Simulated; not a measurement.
# Zr2TiN3: further runs on a relaxed guess, part 2 of 4

This session takes a relaxed cell of Zr2TiN3 and sets out to see whether it has a gap, which orbitals make up the states near it and how charge is shared, tighten the relaxation, compute its phonons and repeat the electronic structure at other levels of theory.

DFT PBE, scalar-relativistic, plane waves, PAW. Earlier steps stand in the parts before.

### Step 4. A stricter relaxation, on the response runs' mesh and smearing

File input.yaml:

```yaml
crystal:
  lattice:
    - [3.1783115487, 0.0, 0.0]
    - [-1.5891557743, 2.7524985423, 0.0]
    - [0.0, 0.0, 7.7482475049]
  atoms:
    - { symbol: Zr, position: [0.6666666667, 0.3333333333, 0.8250709264] }
    - { symbol: Zr, position: [0.3333333333, 0.6666666667, 0.1749290736] }
    - { symbol: Ti, position: [0.0, 0.0, 0.5] }
    - { symbol: "N", position: [0.3333333333, 0.6666666667, 0.6527847] }
    - { symbol: "N", position: [0.6666666667, 0.3333333333, 0.3472153] }
    - { symbol: "N", position: [0.0, 0.0, 0.0] }
basis:
  ecutwfc: 420
kpoints:
  mp_grid: { grid: [12, 12, 6] }
hamiltonian:
  xc: pbe
scf:
  occupations: { method: fermi_dirac, width: 0.15 }
output:
  forces: true
  stress: true
  eigenvalues: true
relax:
  adjacent_minimum: "off"
  f_tol: 0.001
  max_steps: 60
  cell: { stress_tol: 0.01 }
```

Command:

```
$ dft run input.yaml --threads 1 --pin off --max-ram 2560MiB --backend cpu --events-out ev --progress --plain --runs-dir out
```

What it wrote:

```text
Warning: RAYON_NUM_THREADS=1 ignored (pool sized by the plan → 1); use --threads N
band count auto-derived: 33 (N_el = 51.0; filled up to band 26; 32 by the electrons, moments and atoms)
Engine: dft, x86_64-unknown-linux-gnu
Pseudopotentials: kind: paw
Pseudopotential: Zr, paw, valence charge 12, recommended cutoff 420 eV (normal), Zr.paw
Pseudopotential: Ti, paw, valence charge 12, recommended cutoff 420 eV (normal), Ti.paw
Pseudopotential: N, paw, valence charge 5, recommended cutoff 420 eV (normal), N.paw
Functional definition: PBE
  parameter kappa = 0.804
  parameter beta = 0.06672455060314922
  exchange = pbe_x(kappa = kappa, mu = beta*pi^2/3)
  correlation = pbe_c(beta = beta)
Crystal: 6 atoms, lattice volume = 67.784 Å³
Basis set: ecut = 420 eV, 1345 PW (Γ), exchange–correlation on 48×48×108 points (8 copies of the dense FFT grid, shifted against one another)
Bands: 33, of which v1, the nominal top of the filled ones, is band 26 counted from 1 (25 counted from 0)
Symmetry: 12 space group operations
Space group: P-3m1 (ITA 164), of the structure as read, at distance tolerance 4.1e-5 Å
k-points: 100 of 864
Non-local potential: Zr, projectors of the file, l = 0: 3, l = 1: 2, l = 2: 2, l = 3: 2
Non-local potential: Ti, projectors of the file, l = 0: 3, l = 1: 2, l = 2: 3, l = 3: 1
Non-local potential: N, projectors of the file, l = 0: 2, l = 1: 2, l = 2: 1
PAW form: soft (Blöchl's): semilocal exchange-correlation on the pseudo side does not see the compensation charge
PAW one-centre angular grid: Zr, 590 points (default); XC on 64 Gauss nodes
PAW one-centre angular grid: Ti, 590 points (default); XC on 64 Gauss nodes
PAW one-centre angular grid: N, 110 points (default); XC on 64 Gauss nodes
Initial density: superposition of atomic densities (neutral atoms: chi_scale 0, normalization atom), corrected by the library's trained network
Initial wavefunctions: pseudopotential atomic-orbital guess
Functional: x = pbe(κ = 0.804, μ = 0.2195149727645171), c = pbe(β = 0.06672455060314922)
SCF iter   1: F=—  HF=-12029.573896 eV  |F-HF|=—  |Δ(HF+E_count)|=         —  Δρ=2.07e-3  dr2=1.94e-3  ethr=1.77e-3  ⟨swp⟩=4.4  Hψ=12667  notcnv=0
preconditioner: auto → Kerker (q_TF=auto, 2.602 Å⁻¹)  [metal: Δε(μ)=0.002 eV  Ē_g=8.838 eV  σ=0.150 eV  W_gap=0.00  n_scr=24 (ndim 8)  ℏωp=23.4 eV  f_vac=0.000  D(μ)=2.20/eV (n_scr^D=10)]
SCF iter   2: F=—  HF=-12029.572925 eV  |F-HF|=—  |Δ(HF+E_count)|=   9.70e-4  Δρ=1.13e-3  dr2=7.63e-4  ethr=3.80e-6  ⟨swp⟩=2.1  Hψ=5340  notcnv=0
SCF iter   3: F=—  HF=-12029.572944 eV  |F-HF|=—  |Δ(HF+E_count)|=   1.81e-5  Δρ=2.60e-4  dr2=6.90e-5  ethr=1.50e-6  ⟨swp⟩=2.7  Hψ=5390  notcnv=0
SCF iter   4: F=—  HF=-12029.572935 eV  |F-HF|=—  |Δ(HF+E_count)|=   8.75e-6  Δρ=7.36e-5  dr2=1.44e-5  ethr=1.35e-7  ⟨swp⟩=2.7  Hψ=5256  notcnv=0
SCF iter   5: F=—  HF=-12029.572933 eV  |F-HF|=—  |Δ(HF+E_count)|=   1.86e-6  Δρ=2.83e-5  dr2=2.28e-6  ethr=2.82e-8  ⟨swp⟩=2.5  Hψ=4335  notcnv=0
SCF iter   6: F=—  HF=-12029.572933 eV  |F-HF|=—  |Δ(HF+E_count)|=   2.24e-7  Δρ=1.06e-5  dr2=1.78e-7  ethr=4.47e-9  ⟨swp⟩=1.8  Hψ=3498  notcnv=0
SCF iter   7: F=-12029.572933 eV  HF=-12029.572933 eV  |F-HF|=5.88e-9  |Δ(HF+E_count)|=   1.32e-8  Δρ=2.13e-6  dr2=7.35e-9  ethr=1.96e-10  ⟨swp⟩=4.2  Hψ=9778  notcnv=0
SCF 1 converged in 7 iterations: F = -12029.572933 eV  dr2 = 7.35e-9
relax step   1: F+E_penalty+E_count = -12029.57293274 eV  Δ(F+E_penalty+E_count) = +0.000e0 eV  max|allowed force component| = 7.245e-3 eV/Å  Δτ_max = 0.0000 Å  P = +0.217 GPa  Ω = 67.784 Å³  (7 SCF iters, dr2 threshold 1.00e-7 eV, accepted)
Crystal: 6 atoms, lattice volume = 67.857 Å³
Initial density: handed on by an earlier stage of this run
Initial wavefunctions: those handed on with the density
iter 1 solved again at ethr=3.46e-7 eV; its pass at ethr=3.10e-3 eV (dr2=1.76e-4 eV) is discarded
SCF iter   1: F=—  HF=-12029.572798 eV  |F-HF|=—  |Δ(HF+E_count)|=         —  Δρ=3.44e-4  dr2=1.79e-4  ethr=3.46e-7  ⟨swp⟩=2.2  Hψ=15885  notcnv=0
preconditioner: auto → Kerker (q_TF=auto, 2.601 Å⁻¹)  [metal: Δε(μ)=0.007 eV  Ē_g=8.831 eV  σ=0.150 eV  W_gap=0.01  n_scr=24 (ndim 8)  ℏωp=23.4 eV  f_vac=0.000  D(μ)=2.20/eV (n_scr^D=22)]
SCF iter   2: F=—  HF=-12029.572782 eV  |F-HF|=—  |Δ(HF+E_count)|=   1.58e-5  Δρ=1.66e-4  dr2=5.76e-5  ethr=3.46e-7  ⟨swp⟩=1.0  Hψ=3300  notcnv=0
SCF iter   3: F=—  HF=-12029.572777 eV  |F-HF|=—  |Δ(HF+E_count)|=   5.25e-6  Δρ=2.98e-5  dr2=1.77e-6  ethr=1.13e-7  ⟨swp⟩=1.2  Hψ=3324  notcnv=0
iter 4 did not close the SCF: its close was put off for the readings that it lacked (scf_convergence_deferred on its scf_iter line)
SCF iter   4: F=-12029.572776 eV  HF=-12029.572777 eV  |F-HF|=5.33e-8  |Δ(HF+E_count)|=   2.08e-7  Δρ=9.10e-6  dr2=8.22e-8  ethr=3.48e-9  ⟨swp⟩=1.7  Hψ=3545  notcnv=0
iter 5 did not close the SCF: its close was put off for the readings that it lacked (scf_convergence_deferred on its scf_iter line)
SCF iter   5: F=-12029.572776 eV  HF=-12029.572776 eV  |F-HF|=2.96e-9  |Δ(HF+E_count)|=   1.25e-8  Δρ=2.49e-6  dr2=4.95e-9  ethr=1.61e-10  ⟨swp⟩=2.0  Hψ=4235  notcnv=0
SCF iter   6: F=-12029.572776 eV  HF=-12029.572776 eV  |F-HF|=5.51e-10  |Δ(HF+E_count)|=  9.79e-10  Δρ=6.52e-7  dr2=7.11e-10  ethr=9.71e-12  ⟨swp⟩=2.0  Hψ=9701  notcnv=0
SCF 2 converged in 6 iterations: F = -12029.572776 eV  dr2 = 7.11e-10
relax step   2: F+E_penalty+E_count = -12029.57277650 eV  Δ(F+E_penalty+E_count) = +1.562e-4 eV  max|allowed force component| = 1.191e-2 eV/Å  Δτ_max = 0.0003 Å  P = -0.055 GPa  Ω = 67.857 Å³  energy of the carried Pulay correction = -1.809e-4 eV  (6 SCF iters, dr2 threshold 1.90e-7 eV, accepted)
Crystal: 6 atoms, lattice volume = 67.843 Å³
iter 1 solved again at ethr=3.12e-8 eV; its pass at ethr=3.10e-3 eV (dr2=1.59e-5 eV) is discarded
SCF iter   1: F=—  HF=-12029.572854 eV  |F-HF|=—  |Δ(HF+E_count)|=         —  Δρ=1.02e-4  dr2=1.61e-5  ethr=3.12e-8  ⟨swp⟩=2.3  Hψ=15785  notcnv=0
preconditioner: auto → Kerker (q_TF=auto, 2.602 Å⁻¹)  [metal: Δε(μ)=0.001 eV  Ē_g=8.835 eV  σ=0.150 eV  W_gap=0.00  n_scr=24 (ndim 8)  ℏωp=23.4 eV  f_vac=0.000  D(μ)=2.20/eV (n_scr^D=22)]
SCF iter   2: F=—  HF=-12029.572849 eV  |F-HF|=—  |Δ(HF+E_count)|=   4.75e-6  Δρ=5.40e-5  dr2=5.51e-6  ethr=3.12e-8  ⟨swp⟩=1.0  Hψ=3300  notcnv=0
SCF iter   3: F=—  HF=-12029.572849 eV  |F-HF|=—  |Δ(HF+E_count)|=   5.99e-7  Δρ=8.02e-6  dr2=8.55e-8  ethr=1.08e-8  ⟨swp⟩=1.2  Hψ=3326  notcnv=0
iter 4 did not close the SCF: its close was put off for the readings that it lacked (scf_convergence_deferred on its scf_iter line)
SCF iter   4: F=-12029.572849 eV  HF=-12029.572849 eV  |F-HF|=2.60e-9  |Δ(HF+E_count)|=   1.85e-8  Δρ=2.78e-6  dr2=5.89e-9  ethr=1.68e-10  ⟨swp⟩=2.2  Hψ=4233  notcnv=0
iter 5 did not close the SCF: its close was put off for the readings that it lacked (scf_convergence_deferred on its scf_iter line)
SCF iter   5: F=-12029.572849 eV  HF=-12029.572849 eV  |F-HF|=2.06e-10  |Δ(HF+E_count)|=  9.20e-10  Δρ=6.95e-7  dr2=3.94e-10  ethr=1.16e-11  ⟨swp⟩=2.1  Hψ=4478  notcnv=0
SCF iter   6: F=-12029.572849 eV  HF=-12029.572849 eV  |F-HF|=9.09e-12  |Δ(HF+E_count)|=  1.46e-11  Δρ=1.77e-7  dr2=1.97e-11  ethr=1.00e-12  ⟨swp⟩=1.2  Hψ=9334  notcnv=0
SCF 3 converged in 6 iterations: F = -12029.572849 eV  dr2 = 1.97e-11
relax step   3: F+E_penalty+E_count = -12029.57284857 eV  Δ(F+E_penalty+E_count) = -7.207e-5 eV  max|allowed force component| = 4.675e-3 eV/Å  Δτ_max = 0.0003 Å  P = -0.001 GPa  Ω = 67.843 Å³  energy of the carried Pulay correction = -1.481e-4 eV  (6 SCF iters, dr2 threshold 4.70e-8 eV, accepted)
Crystal: 6 atoms, lattice volume = 67.844 Å³
iter 1 solved again at ethr=6.82e-9 eV; its pass at ethr=3.10e-3 eV (dr2=3.48e-6 eV) is discarded
SCF iter   1: F=—  HF=-12029.572853 eV  |F-HF|=—  |Δ(HF+E_count)|=         —  Δρ=3.41e-5  dr2=3.44e-6  ethr=6.82e-9  ⟨swp⟩=1.3  Hψ=12999  notcnv=0
preconditioner: auto → Kerker (q_TF=auto, 2.602 Å⁻¹)  [metal: Δε(μ)=0.002 eV  Ē_g=8.834 eV  σ=0.150 eV  W_gap=0.00  n_scr=24 (ndim 8)  ℏωp=23.4 eV  f_vac=0.000  D(μ)=2.20/eV (n_scr^D=22)]
SCF iter   2: F=—  HF=-12029.572849 eV  |F-HF|=—  |Δ(HF+E_count)|=   3.86e-6  Δρ=1.81e-5  dr2=1.29e-6  ethr=6.75e-9  ⟨swp⟩=1.0  Hψ=3300  notcnv=0
SCF iter   3: F=—  HF=-12029.572849 eV  |F-HF|=—  |Δ(HF+E_count)|=   9.71e-8  Δρ=3.30e-6  dr2=4.62e-8  ethr=2.53e-9  ⟨swp⟩=1.2  Hψ=3327  notcnv=0
SCF iter   4: F=—  HF=-12029.572849 eV  |F-HF|=—  |Δ(HF+E_count)|=   6.17e-9  Δρ=1.36e-6  dr2=2.04e-9  ethr=9.06e-11  ⟨swp⟩=2.0  Hψ=3660  notcnv=0
iter 5 did not close the SCF: its close was put off for the readings that it lacked (scf_convergence_deferred on its scf_iter line)
SCF iter   5: F=-12029.572849 eV  HF=-12029.572849 eV  |F-HF|=8.37e-11  |Δ(HF+E_count)|=  5.20e-10  Δρ=3.30e-7  dr2=1.31e-10  ethr=3.99e-12  ⟨swp⟩=2.0  Hψ=4433  notcnv=0
SCF iter   6: F=-12029.572849 eV  HF=-12029.572849 eV  |F-HF|=7.28e-12  |Δ(HF+E_count)|=  1.09e-11  Δρ=8.01e-8  dr2=3.77e-12  ethr=1.00e-12  ⟨swp⟩=2.0  Hψ=9599  notcnv=0
SCF 4 converged in 6 iterations: F = -12029.572849 eV  dr2 = 3.77e-12
relax step   4: F+E_penalty+E_count = -12029.57284855 eV  Δ(F+E_penalty+E_count) = +1.826e-8 eV  max|allowed force component| = 2.746e-3 eV/Å  Δτ_max = 0.0001 Å  P = -0.001 GPa  Ω = 67.844 Å³  energy of the carried Pulay correction = -1.493e-4 eV  (6 SCF iters, dr2 threshold 1.37e-9 eV, accepted)
iter 1 solved again at ethr=2.87e-8 eV; its pass at ethr=3.10e-3 eV (dr2=1.46e-5 eV) is discarded
SCF iter   1: F=—  HF=-12029.572856 eV  |F-HF|=—  |Δ(HF+E_count)|=         —  Δρ=6.85e-5  dr2=1.44e-5  ethr=2.87e-8  ⟨swp⟩=1.2  Hψ=12996  notcnv=0
preconditioner: auto → Kerker (q_TF=auto, 2.602 Å⁻¹)  [metal: Δε(μ)=0.003 eV  Ē_g=8.834 eV  σ=0.150 eV  W_gap=0.00  n_scr=24 (ndim 8)  ℏωp=23.4 eV  f_vac=0.000  D(μ)=2.20/eV (n_scr^D=22)]
SCF iter   2: F=—  HF=-12029.572854 eV  |F-HF|=—  |Δ(HF+E_count)|=   2.05e-6  Δρ=3.62e-5  dr2=5.40e-6  ethr=2.82e-8  ⟨swp⟩=1.0  Hψ=3300  notcnv=0
SCF iter   3: F=—  HF=-12029.572850 eV  |F-HF|=—  |Δ(HF+E_count)|=   3.69e-6  Δρ=6.45e-6  dr2=1.86e-7  ethr=1.06e-8  ⟨swp⟩=1.2  Hψ=3327  notcnv=0
SCF iter   4: F=—  HF=-12029.572849 eV  |F-HF|=—  |Δ(HF+E_count)|=   7.12e-7  Δρ=2.64e-6  dr2=8.39e-9  ethr=3.66e-10  ⟨swp⟩=1.9  Hψ=3609  notcnv=0
SCF iter   5: F=—  HF=-12029.572849 eV  |F-HF|=—  |Δ(HF+E_count)|=   2.11e-9  Δρ=5.90e-7  dr2=4.72e-10  ethr=1.65e-11  ⟨swp⟩=2.0  Hψ=4457  notcnv=0
SCF iter   6: F=-12029.572849 eV  HF=-12029.572849 eV  |F-HF|=3.64e-12  |Δ(HF+E_count)|=  6.37e-11  Δρ=1.45e-7  dr2=1.21e-11  ethr=1.00e-12  ⟨swp⟩=4.0  Hψ=9603  notcnv=0
SCF 5 converged in 6 iterations: F = -12029.572849 eV  dr2 = 1.21e-11
relax step   5: F+E_penalty+E_count = -12029.57284912 eV  Δ(F+E_penalty+E_count) = -5.679e-7 eV  max|allowed force component| = 7.301e-6 eV/Å  Δτ_max = 0.0002 Å  P = +0.001 GPa  Ω = 67.844 Å³  energy of the carried Pulay correction = -1.496e-4 eV  (6 SCF iters, dr2 threshold 4.71e-10 eV, accepted)
Initial wavefunctions: pseudopotential atomic-orbital guess (no wavefunctions were taken with the density)
iter 1 solved again at ethr=8.36e-8 eV; its pass at ethr=3.10e-3 eV (dr2=4.26e-5 eV) is discarded
SCF iter   1: F=—  HF=-12029.572989 eV  |F-HF|=—  |Δ(HF+E_count)|=         —  Δρ=4.88e-6  dr2=2.41e-9  ethr=8.36e-8  ⟨swp⟩=3.0  Hψ=22285  notcnv=0
eigensolver tolerance schedule: the retry pair's looser diagonalisation over-reported the residual by 17665.70 of it (diagonalisation noise at 0.91 of the residual, at the tolerance the schedule requests for it); recorded, not acted on — ethr = c·dr2/N_el stays at c = 1.0e-1
SCF iter   2: F=—  HF=-12029.572984 eV  |F-HF|=—  |Δ(HF+E_count)|=   4.58e-6  Δρ=2.47e-6  dr2=5.03e-10  ethr=4.73e-12  ⟨swp⟩=2.5  Hψ=6576  notcnv=0
SCF iter   3: F=—  HF=-12029.572984 eV  |F-HF|=—  |Δ(HF+E_count)|=   1.71e-9  Δρ=5.61e-7  dr2=3.66e-11  ethr=1.00e-12  ⟨swp⟩=2.0  Hψ=4670  notcnv=0
iter 4 did not close the SCF: its close was put off for the readings that it lacked (scf_convergence_deferred on its scf_iter line)
SCF iter   4: F=-12029.572984 eV  HF=-12029.572984 eV  |F-HF|=1.82e-12  |Δ(HF+E_count)|=  9.28e-11  Δρ=7.83e-8  dr2=1.14e-12  ethr=1.00e-12  ⟨swp⟩=1.0  Hψ=3300  notcnv=0
iter 5 did not close the SCF: its close was put off for the readings that it lacked (scf_convergence_deferred on its scf_iter line)
SCF iter   5: F=-12029.572984 eV  HF=-12029.572984 eV  |F-HF|=0.00e0  |Δ(HF+E_count)|=  1.82e-12  Δρ=1.87e-8  dr2=2.37e-13  ethr=1.00e-12  ⟨swp⟩=1.0  Hψ=3300  notcnv=0
iter 6 did not close the SCF: its close was put off for the readings that it lacked (scf_convergence_deferred on its scf_iter line)
SCF iter   6: F=-12029.572984 eV  HF=-12029.572984 eV  |F-HF|=3.64e-12  |Δ(HF+E_count)|=    0.00e0  Δρ=5.12e-9  dr2=3.65e-14  ethr=1.00e-12  ⟨swp⟩=1.0  Hψ=3300  notcnv=0
iter 7 did not close the SCF: its close was put off for the readings that it lacked (scf_convergence_deferred on its scf_iter line)
SCF iter   7: F=-12029.572984 eV  HF=-12029.572984 eV  |F-HF|=0.00e0  |Δ(HF+E_count)|=    0.00e0  Δρ=1.54e-9  dr2=5.81e-15  ethr=1.00e-12  ⟨swp⟩=1.0  Hψ=3300  notcnv=0
SCF iter   8: F=-12029.572984 eV  HF=-12029.572984 eV  |F-HF|=5.46e-12  |Δ(HF+E_count)|=    0.00e0  Δρ=5.34e-10  dr2=2.50e-16  ethr=1.00e-12  ⟨swp⟩=2.0  Hψ=9172  notcnv=0
SCF 6 converged in 8 iterations: F = -12029.572984 eV  dr2 = 2.50e-16
relax step   6: F+E_penalty+E_count = -12029.57298400 eV  Δ(F+E_penalty+E_count) = -1.349e-4 eV  max|allowed force component| = 8.509e-6 eV/Å  Δτ_max = 0.0000 Å  P = +0.004 GPa  Ω = 67.844 Å³  stress off target by 8.15e-3 GPa  SCF on the basis re-selected at this cell (its energy is not comparable with the rows above)  (8 SCF iters)
basis re-selected at this cell: Δ(F+E_penalty+E_count) = -1.349e-4 eV, ΔP = +0.003 GPa vs the last step (what re-selecting the basis moved, of the pressure what is left beyond the Pulay correction that the steps carried, after the strain that the cell walked since its last selection, with what the two solves' SCF thresholds leave and, on support functions, any second-order correction that the steps lacked; it is no measure of the basis error at this ecutwfc). This SCF's stress stands 8.15e-3 GPa from its target on what of the cell is left free (relax.cell.stress_tol is 1.00e-2 GPa) and its largest allowed force component is 8.51e-6 eV/Å (relax.f_tol is 1.00e-3 eV/Å): within both
SCF converged after 8 iterations
Free energy (F): -12029.572984 eV
Harris-Foulkes:  -12029.572984 eV  (|F-HF|=5.46e-12)
Internal energy: -12029.409781 eV  (E = F + TS)
E sigma→0 (E₀):  -12029.491382 eV
Entropy (-TS):   -0.163203 eV (-27.201 meV/atom)
Fermi energy:    17.317636 eV
--- Per-component energies (eV) ---
  E_band       = -149.944650
  E_kinetic    = 1340.283101
  E_local      = -2096.249849  (includes V_loc(G=0)·N_el)
  E_nonlocal   = 297.828092
  E_hartree    = 717.795378
  E_xc         = -607.999028
  E_vxc        = -742.467968  (∫ρ·V_xc dr)
  E_paw        = -7334.676942  (= ΣΔE_a)
  E_vpaw       = -384.929228  (= ΣTr[D̂ρ^β])
  E_aug_tail   = 0.000445  (compensation charges beyond the density's cutoff)
  E_ewald      = -4346.390979
  E_smearing   = -0.163203  (= −TS)
  E_closure    = -0.000000  (closes the sum)
  Σ components = -12029.572984   (vs F -12029.572984, Δ=0.00e0)
--- Forces (eV/Å), atoms counted from 1 ---
  atom   1  Zr    -0.00000000    -0.00000000     0.00000739
  atom   2  Zr     0.00000000     0.00000000    -0.00000739
  atom   3  Ti     0.00000000    -0.00000000     0.00000000
  atom   4  N     -0.00000000    -0.00000000     0.00000851
  atom   5  N      0.00000000     0.00000000    -0.00000851
  atom   6  N     -0.00000000     0.00000000     0.00000000
  max |Σ_I F_I| component: 5.78e-19 eV/Å
--- Stress (GPa, compression-positive) ---
        0.008155       0.000000       0.000000
        0.000000       0.008155       0.000000
        0.000000       0.000000      -0.002899
  P = ⅓ Tr σ = 0.0045 GPa (0.045 kbar)
--- Band table (eV; the first three rows and the last of 100) ---
  k-point 0: bands = ["-40.4942", "-32.1828", "-32.1186", "-16.8099", "-16.6402", "-16.6402", "-10.7647", "-10.1644", "-9.8507", "-9.8507", "-9.8131", "-9.8131", "0.8846", "2.5267", "2.5853", "10.7061", "10.7296", "12.2618", "12.2618", "12.2943", "12.2943", "14.8877", "14.8877", "14.9557", "16.8340", "16.8340", "16.9092", "18.3198", "18.3198", "18.4277", "18.8716", "18.9738", "18.9738"]
  k-point 1: bands = ["-40.4942", "-32.1829", "-32.1184", "-16.8101", "-16.6402", "-16.6402", "-10.7584", "-10.1715", "-9.8506", "-9.8506", "-9.8132", "-9.8132", "0.9481", "2.1670", "2.8932", "10.1528", "11.4306", "11.9996", "11.9996", "12.6575", "12.6575", "14.6546", "14.6831", "14.6831", "16.9151", "16.9151", "17.0269", "18.1333", "18.3481", "18.3481", "18.8514", "18.8514", "19.2514"]
  k-point 2: bands = ["-40.4942", "-32.1832", "-32.1182", "-16.8103", "-16.6402", "-16.6402", "-10.7453", "-10.1861", "-9.8504", "-9.8504", "-9.8134", "-9.8134", "1.1315", "1.7753", "3.1255", "9.7844", "11.8306", "11.8306", "12.2429", "13.1236", "13.1236", "13.9586", "14.2103", "14.2103", "17.0980", "17.0980", "17.2466", "17.7843", "18.0671", "18.0671", "19.2465", "19.2465", "19.7883"]
  k-point 99: bands = ["-40.4591", "-32.0182", "-32.0182", "-16.8312", "-16.8312", "-16.7398", "-10.6310", "-10.5720", "-10.5720", "-10.4079", "-10.1318", "-10.1318", "2.4013", "2.4489", "2.4489", "11.1195", "11.2054", "11.2054", "12.1473", "12.1473", "12.1784", "12.3168", "12.8148", "12.8148", "17.8786", "18.2247", "18.2247", "18.5864", "19.0463", "19.0463", "20.5704", "20.5704", "20.6990"]
--- Relaxed structure (5 steps of the walk, 5 accepted, 1 SCFs on fresh bases) ---
  F+E_penalty+E_count = -12029.57298400 eV   max|allowed force component| = 8.509e-6 eV/Å   (the final SCF, on the basis selected at the relaxed cell)
  cell:  # Å, volume = 67.8441 Å³
    - [3.1800208845562437, -2.888303341210657e-11, -3.548477175399803e-20]
    - [-1.5900104422531083, 2.7539788706052106, 3.5484771753604313e-20]
    - [-8.650655858978338e-20, 4.994458488841887e-20, 7.74677956505325]
  atoms:
    - { symbol: Zr, position: [0.6666666666666665, 0.33333333333333326, 0.8250891739996552] }
    - { symbol: Zr, position: [0.33333333333333326, 0.6666666666666665, 0.17491082600034494] }
    - { symbol: Ti, position: [-4.513898307157584e-36, -7.52316384526264e-36, 0.5] }
    - { symbol: N, position: [0.33333333333333326, 0.6666666666666665, 0.6528993694463026] }
    - { symbol: N, position: [0.6666666666666665, 0.33333333333333326, 0.3471006305536975] }
    - { symbol: N, position: [-1.1122329281997748e-35, -9.909793934249265e-36, -3.395879654560017e-72] }
```

Run time: 1.9 min. Hardware: 1 thread of Intel Xeon at 2.70GHz, shared host; peak memory 0.52 GiB.

The steps of the relaxation:

| step | energy from step 1 (eV/cell) | largest force component (eV/Å) | pressure (GPa) | volume (Å³) |
| --- | --- | --- | --- | --- |
| 1 | 0.0000 | 0.0072 | 0.22 | 67.78 |
| 2 | 0.0002 | 0.0119 | -0.05 | 67.86 |
| 3 | 0.0001 | 0.0047 | 0.00 | 67.84 |
| 4 | 0.0001 | 0.0027 | 0.00 | 67.84 |
| 5 | 0.0001 | 0.0000 | 0.00 | 67.84 |
| 6 | -0.0001 | 0.0000 | 0.00 | 67.84 |

Step 1 is the start. Step 6 repeats the geometry before it on a plane-wave basis chosen anew for that cell, so its energy need not be comparable with the rows above.

|  | before | after | change |
| --- | --- | --- | --- |
| a (Å) | 3.178 | 3.180 | +0.1 % |
| b (Å) | 3.178 | 3.180 | +0.1 % |
| c (Å) | 7.748 | 7.747 | 0.0 % |
| volume (Å³/atom) | 11.30 | 11.31 | +0.1 % |
| shortest distance (Å) | 2.184 | 2.185 | +0.1 % |
| space group (0.01 Å) | P-3m1 | P-3m1 | same |

Forces and stress were held to the start's 12 operations: a distortion of lower symmetry was not tested.

(Continued in part 3 of 4.)
